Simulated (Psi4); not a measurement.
# One shape, several levels: CdCl2 (SMILES [Cl][Cd][Cl])

Aim: a comparison of 5 runs (HF/3-21G, HF/def2-SVP, SPW92/def2-SVPD, CCSD/3-21G) of CdCl2. 

Program for the calculation: Psi4 1.11.

1 further run of the same task is left out (it didn't finish).

## Step 1: Starting point

The species is CdCl2 (3 atoms), meant as a singlet with charge 0. As SMILES, `[Cl][Cd][Cl]`. The shape comes from GFN1-xTB, which is rough for such elements, and wasn't checked as a minimum.

Bond lengths: Cd1–Cl2 2.234 Å, Cd1–Cl3 2.233 Å. Angles: Cl2–Cd1–Cl3 179.8°.

## Step 2: Energy and gradient at HF/3-21G (run 1)

Input file run.py:

```python
import numpy as np
from ase.calculators.psi4 import Psi4
from ase import Atoms

mol = Atoms(['Cd', 'Cl', 'Cl'], positions=[
    [-0.002660, -0.001530, -0.000320],
    [-0.014800, -0.019460, 2.233650],
    [0.017460, 0.020990, -2.233330],
])
calc = Psi4(atoms=mol, method='hf', basis='3-21G', memory='1600MB', num_threads=1, charge=0, multiplicity=1, label='calc')
calc.psi4.set_options({'puream': True, 'e_convergence': 1e-09, 'd_convergence': 1e-08, 'scf_type': 'pk'})
mol.calc = calc

forces = mol.get_forces()
print(f'energy: {mol.get_potential_energy():.6f} eV')
print('forces / eV A^-1')
print(np.round(forces, 5))
```

Command:

```sh
$ python run.py
```

calc.dat:

```text
[...]
  Running in c1 symmetry.
[...]
  Nuclear repulsion =  420.874262862411740
[...]
  Multiplicity = 1
[...]
  Nalpha       = 41
  Nbeta        = 41
[...]
    Number of basis functions: 62
[...]
   @RHF iter   1: -6353.71607080973990   -2.46181e+00   2.42161e-02 ADIIS/DIIS
[...]
   @RHF iter  10: -6354.54313072507466   -9.09495e-13   2.90078e-09 DIIS
[...]
    Orbital Energies [Eh]
    ---------------------
    Doubly Occupied:
       1A   -949.759135     2A   -141.613753     3A   -131.337810
       4A   -131.337810     5A   -131.336263     6A   -104.084140
       7A   -104.083752     8A    -27.844006     9A    -23.400520
      10A    -23.400520    11A    -23.395879    12A    -16.218135
      13A    -16.218135    14A    -16.214235    15A    -16.214235
      16A    -16.212064    17A    -10.477761    18A    -10.476456
      19A     -7.940168    20A     -7.940044    21A     -7.937091
      22A     -7.937091    23A     -7.936900    24A     -7.936900
      25A     -4.578655    26A     -3.083279    27A     -3.078865
      28A     -3.078865    29A     -1.095234    30A     -1.062562
      31A     -0.901843    32A     -0.901843    33A     -0.895327
      34A     -0.895327    35A     -0.880594    36A     -0.497086
[...]
  @RHF Final Energy: -6354.54313072507466
   => Energetics <=
    Nuclear Repulsion Energy =            420.8742628624117401
    One-Electron Energy =               -9621.8298339045104512
    Two-Electron Energy =                2846.4124403170244477
    Total Energy =                      -6354.5431307250746613
[...]
 Multipole Moments:
 ------------------------------------------------------------------------------------
     Multipole            Electronic (a.u.)      Nuclear  (a.u.)        Total (a.u.)
 ------------------------------------------------------------------------------------
 L = 1.  Multiply by 2.5417464519 to convert [e a0] to [Debye]
 Dipole X            :         -0.0301768            0.0211510           -0.0090258
 Dipole Y            :         -0.0173557            0.0121658           -0.0051900
 Dipole Z            :         -0.0039512            0.0025445           -0.0014067
 Magnitude           :                                                    0.0105062
[...]
  -Total Gradient:
     Atom            X                  Y                   Z
    ------   -----------------  -----------------  -----------------
       1        0.000118775606     0.000070284180    -0.000387145376
       2        0.000358456524     0.000488539223    -0.057614875137
       3       -0.000477232129    -0.000558823402     0.058002020499
[...]
```

Standard output:

```text
energy: -172915.926139 eV
forces / eV A^-1
[[-0.00611 -0.00361  0.01991]
 [-0.01843 -0.02512  2.96268]
 [ 0.02454  0.02874 -2.98258]]
```

It took 2.1 s on 1 thread of Intel Xeon 6975P-C (Granite Rapids), shared host; peak memory 0.22 GiB.

## Step 3: The energy at HF/def2-SVP (core potential) (run 2)

Input file input.in:

```
memory 1600 mb

molecule system {
  0 1
  Cd    -0.002660    -0.001530    -0.000320
  Cl    -0.014800    -0.019460     2.233650
  Cl     0.017460     0.020990    -2.233330
  symmetry c1
  no_reorient
  no_com
}

set {
  basis def2-SVP
  reference rhf
  puream true
  e_convergence 1e-09
  d_convergence 1e-08
  scf_type pk
}

result, w = energy("scf", return_wfn=True)
oeprop(w, "DIPOLE", "WIBERG_LOWDIN_INDICES", "MAYER_INDICES")
print_variables()
```

Command:

```sh
$ psi4 -i input.in -o input.out -n 1
```

input.out:

```text
[...]
    !!!  WARNING: ECP capability is in beta. Please check occupations closely.  !!!
[...]
  Running in c1 symmetry.
[...]
  Nuclear repulsion =  195.334026382142810
[...]
  Multiplicity = 1
[...]
  Nalpha       = 27
  Nbeta        = 27
[...]
    Number of basis functions: 67
[...]
   @RHF iter   1: -1085.56663421734675   -1.00920e+00   4.57047e-03 DIIS/ADIIS
[...]
   @RHF iter  10: -1085.64369110628058   -1.81899e-12   5.86070e-09 DIIS
[...]
    Orbital Energies [Eh]
    ---------------------
    Doubly Occupied:
       1A   -104.765525     2A   -104.765405     3A    -10.527992
       4A    -10.527892     5A     -8.002491     6A     -8.002391
       7A     -8.000206     8A     -8.000206     9A     -8.000109
      10A     -8.000109    11A     -4.895007    12A     -3.258916
      13A     -3.258755    14A     -3.258755    15A     -1.068991
      16A     -1.045971    17A     -0.820034    18A     -0.820034
      19A     -0.815156    20A     -0.815156    21A     -0.807194
      22A     -0.493602    23A     -0.472253    24A     -0.454830
      25A     -0.454830    26A     -0.436183    27A     -0.436183
[...]
  @RHF Final Energy: -1085.64369110628058
   => Energetics <=
    Nuclear Repulsion Energy =            195.3340263821428096
    One-Electron Energy =               -1957.5470752782314321
    Two-Electron Energy =                 676.5693577898080093
    Total Energy =                      -1085.6436911062805848
[...]
 Multipole Moments:
 ------------------------------------------------------------------------------------
     Multipole            Electronic (a.u.)      Nuclear  (a.u.)        Total (a.u.)
 ------------------------------------------------------------------------------------
 L = 1.  Multiply by 2.5417464519 to convert [e a0] to [Debye]
 Dipole X            :          0.0081582           -0.0150800           -0.0069218
 Dipole Y            :          0.0046959           -0.0086738           -0.0039779
 Dipole Z            :          0.0002830           -0.0018141           -0.0015312
 Magnitude           :                                                    0.0081289
[...]
```

Wall time 1.6 s (1 thread of Intel Xeon 6975P-C (Granite Rapids), shared host); peak memory 0.23 GiB.

Runs 3 to 4 aren't shown in full; the table further down has their settings and results.

## Step 4: The energy at CCSD/3-21G (run 5)

Input file job.json:

```json
{
 "schema_name": "qcschema_input",
 "schema_version": 1,
 "molecule": {
  "schema_name": "qcschema_molecule",
  "schema_version": 2,
  "symbols": ["Cd", "Cl", "Cl"],
  "geometry": [-0.00502667, -0.00289128, -0.00060471, -0.02796795, -0.03677407, 4.22098676, 0.03299462, 0.03966535, -4.22038205],
  "molecular_charge": 0,
  "molecular_multiplicity": 1,
  "fix_symmetry": "c1",
  "fix_com": true,
  "fix_orientation": true
 },
 "driver": "energy",
 "model": {
  "method": "ccsd",
  "basis": "3-21G"
 },
 "keywords": {
  "puream": true,
  "e_convergence": 1e-09,
  "d_convergence": 1e-08,
  "scf_type": "pk",
  "num_frozen_docc": 24
 }
}
```

Command:

```sh
$ psi4 --qcschema job.json -n 1 --memory 1600MB
```

stdout:

```text
[...]
  Running in c1 symmetry.
[...]
  Nuclear repulsion =  420.874262756923201
[...]
  Multiplicity = 1
[...]
  Nalpha       = 41
  Nbeta        = 41
[...]
    Number of basis functions: 62
[...]
   @RHF iter   1: -6353.71607073577616   -2.46181e+00   2.42161e-02 ADIIS/DIIS
[...]
   @RHF iter  10: -6354.54313072519381    3.63798e-12   2.90079e-09 DIIS
[...]
    Orbital Energies [Eh]
    ---------------------
    Doubly Occupied:
       1A   -949.759135     2A   -141.613753     3A   -131.337810
       4A   -131.337810     5A   -131.336263     6A   -104.084140
       7A   -104.083752     8A    -27.844006     9A    -23.400520
      10A    -23.400520    11A    -23.395879    12A    -16.218135
      13A    -16.218135    14A    -16.214235    15A    -16.214235
      16A    -16.212064    17A    -10.477761    18A    -10.476456
      19A     -7.940168    20A     -7.940044    21A     -7.937091
      22A     -7.937091    23A     -7.936900    24A     -7.936900
      25A     -4.578655    26A     -3.083279    27A     -3.078865
      28A     -3.078865    29A     -1.095234    30A     -1.062562
      31A     -0.901843    32A     -0.901843    33A     -0.895327
      34A     -0.895327    35A     -0.880594    36A     -0.497086
[...]
  @RHF Final Energy: -6354.54313072519381
   => Energetics <=
    Nuclear Repulsion Energy =            420.8742627569232013
    One-Electron Energy =               -9621.8298336943298636
    Two-Electron Energy =                2846.4124402122133688
    Total Energy =                      -6354.5431307251938051
[...]
 Multipole Moments:
 ------------------------------------------------------------------------------------
     Multipole            Electronic (a.u.)      Nuclear  (a.u.)        Total (a.u.)
 ------------------------------------------------------------------------------------
 L = 1.  Multiply by 2.5417464519 to convert [e a0] to [Debye]
 Dipole X            :          0.1468010           -0.1558268           -0.0090258
 Dipole Y            :          0.0844397           -0.0896297           -0.0051900
 Dipole Z            :          0.0173393           -0.0187460           -0.0014067
 Magnitude           :                                                    0.0105062
[...]
      * MP2 total energy                      = -6354.735504803206823
[...]
      * CCSD total energy                     = -6354.745132830198600
[...]
```

The result, in JSON:

```text
{
 "driver": "energy",
 "model": {
  "method": "ccsd",
  "basis": "3-21G"
 },
 "success": true,
 "return_result": -6354.745132830199,
 "properties": {
  "calcinfo_nbasis": 62,
  "calcinfo_nmo": 62,
  "calcinfo_nalpha": 41,
  "calcinfo_nbeta": 41,
  "calcinfo_natom": 3,
  "nuclear_repulsion_energy": 420.8742627569232,
  "return_energy": -6354.745132830199,
  "scf_one_electron_energy": -9621.82983369433,
  "scf_two_electron_energy": 2846.4124402122134,
  "scf_dipole_moment": [-0.009025797427315352, -0.005189958328946087, -0.0014067222562763604],
  "scf_total_energy": -6354.543130725194,
  "scf_iterations": 10,
  "mp2_same_spin_correlation_energy": -0.055946440328978664,
  "mp2_opposite_spin_correlation_energy": -0.13642763766811633,
  "mp2_singles_energy": -7.458327898594654e-26,
  "mp2_doubles_energy": -0.192374077997095,
  "mp2_correlation_energy": -0.192374077997095,
  "mp2_total_energy": -6354.735504803207,
  "ccsd_same_spin_correlation_energy": -0.05160019133694638,
  "ccsd_opposite_spin_correlation_energy": -0.15040191365147648,
  "ccsd_singles_energy": 0.0,
  "ccsd_doubles_energy": -0.20200210498842286,
  "ccsd_correlation_energy": -0.20200210498842186,
  "ccsd_total_energy": -6354.745132830199,
  "ccsd_iterations": 15
 }
}
```

Run time: 3.3 s. Hardware: 1 thread of Intel Xeon 6975P-C (Granite Rapids), shared host; peak memory 0.25 GiB.

## Step 5: Overview of the runs

| run | level | task | core potential | energy (Eh) | dipole moment (D) | HOMO energy (eV) | LUMO energy (eV) | wall time |
| --- | --- | --- | --- | --- | --- | --- | --- | --- |
| 1 | HF/3-21G | gradient | none | -6354.543131 | 0.03 | -12.21 | 0.39 | 2.1 s |
| 2 | HF/def2-SVP (core potential) | energy | def2 | -1085.643691 | 0.02 | -11.87 | 1.16 | 1.6 s |
| 3 | SPW92/def2-SVPD (core potential) | properties | def2 | -1084.679309 | 0.01 | -7.82 | -3.31 | 2.7 s |
| 4 | SPW92/def2-SVPD (core potential, Cartesian functions) | properties | def2 | -1084.698165 | 0.01 | -7.82 | -3.31 | 3 s |
| 5 | CCSD/3-21G | energy | none | -6354.745133 | – | -12.21 | 0.39 | 3.3 s |

## Step 6: Summary of results

```
                                           quantity           value
                                run 5: total energy  -6354.74513 Eh
         run 5: HOMO energy (Hartree–Fock orbitals)       -12.21 eV
         run 5: LUMO energy (Hartree–Fock orbitals)         0.39 eV
       run 5: HOMO–LUMO gap (Hartree–Fock orbitals)        12.60 eV
run 5: correlation energy (24 core orbitals frozen)      -202.0 mEh
                               run 5: T1 diagnostic           0.010
```

In words: Over runs 1, 2, 3, 4 the HOMO–LUMO gap runs from 4.51 eV (SPW92/def2-SVPD) to 13.03 eV (HF/def2-SVP). The two ends differ in method and basis. Some runs of one species differ in core potentials or relativity; totals across that change don't compare. In runs 1, 5 relativity is left out where basis or elements ask for it. All runs together took 13 s, the longest 3.3 s.
